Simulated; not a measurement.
# Mn2As: the cost of one run

Program: an electronic-structure code. Level of theory: DFT PBE, scalar-relativistic, plane waves, PAW. These are calculated values, not measurements.

These runs use a low cutoff (300 eV) and a coarse mesh on purpose, to show what cheap settings give: their numbers aren't properties of the material.

4 further runs of the same task are left out: 1 that didn't finish, 3 set aside as unsound or not needed.

### Step 1. Starting point

The structure is tetragonal, space group P4/nmm (No. 129). The conventional cell has a = 3.769 Å, b = 3.769 Å, c = 6.278 Å, α = 90.00°, β = 90.00°, γ = 90.00°. Mn (site symmetry -4m2) has 4 As at 2.51 Å and 8 Mn at 2.67 to 2.80 Å as nearest neighbours. Around Mn (site symmetry 4mm) lie 5 As at 2.54 to 2.70 Å and 4 Mn at 2.80 Å. As (site symmetry 4mm) is surrounded by 9 Mn at 2.51 to 2.70 Å.

As a file:

```cif
data_structure
_symmetry_space_group_name_H-M 'P 1'
_symmetry_Int_Tables_number 1
_cell_length_a 3.7690
_cell_length_b 3.7690
_cell_length_c 6.2780
_cell_angle_alpha 90.000
_cell_angle_beta 90.000
_cell_angle_gamma 90.000
_cell_volume 89.18
loop_
_atom_site_label
_atom_site_type_symbol
_atom_site_fract_x
_atom_site_fract_y
_atom_site_fract_z
_atom_site_occupancy
Mn1 Mn 0.00000 0.00000 0.00000 1
Mn2 Mn 0.50000 0.50000 0.00000 1
Mn3 Mn 0.50000 0.00000 0.67000 1
Mn4 Mn 0.00000 0.50000 0.33000 1
As1 As 0.50000 0.00000 0.26500 1
As2 As 0.00000 0.50000 0.73500 1
```

Starting moments: Mn 3.50 μB.

### Step 2. First run, at the start cell

input.yaml reads:

```yaml
crystal:
  lattice:
    - [3.769, 0.0, 0.0]
    - [0.0, 3.769, 0.0]
    - [0.0, 0.0, 6.278]
  atoms:
    - { symbol: Mn, position: [0.0, 0.0, 0.0], spin: 3.5 }
    - { symbol: Mn, position: [0.5, 0.5, 0.0], spin: 3.5 }
    - { symbol: Mn, position: [0.5, 0.0, 0.67], spin: 3.5 }
    - { symbol: Mn, position: [0.0, 0.5, 0.33], spin: 3.5 }
    - { symbol: As, position: [0.5, 0.0, 0.265] }
    - { symbol: As, position: [0.0, 0.5, 0.735] }
basis:
  ecutwfc: 300
  ecutrho_ratio: 4
kpoints:
  mp_grid: { grid: [4, 4, 4] }
hamiltonian:
  xc: pbe
scf:
  occupations: { method: gaussian, width: 0.05 }
output:
  forces: true
  stress: true
  eigenvalues: true
  populations: true
magnetization:
  spin_polarized: true
relax:
  f_tol: 0.01
  max_steps: 60
  cell: { stress_tol: 0.04 }
```

On the command line:

```
$ dft run input.yaml --threads 1 --pin off --max-ram 2560MiB --backend cpu --events-out ev --progress --plain --runs-dir out
```

Q: Estimate wall time and peak memory on 1 thread of Arm Neoverse N1, shared host.

About 6.3 min, with a peak of 0.43 GiB.
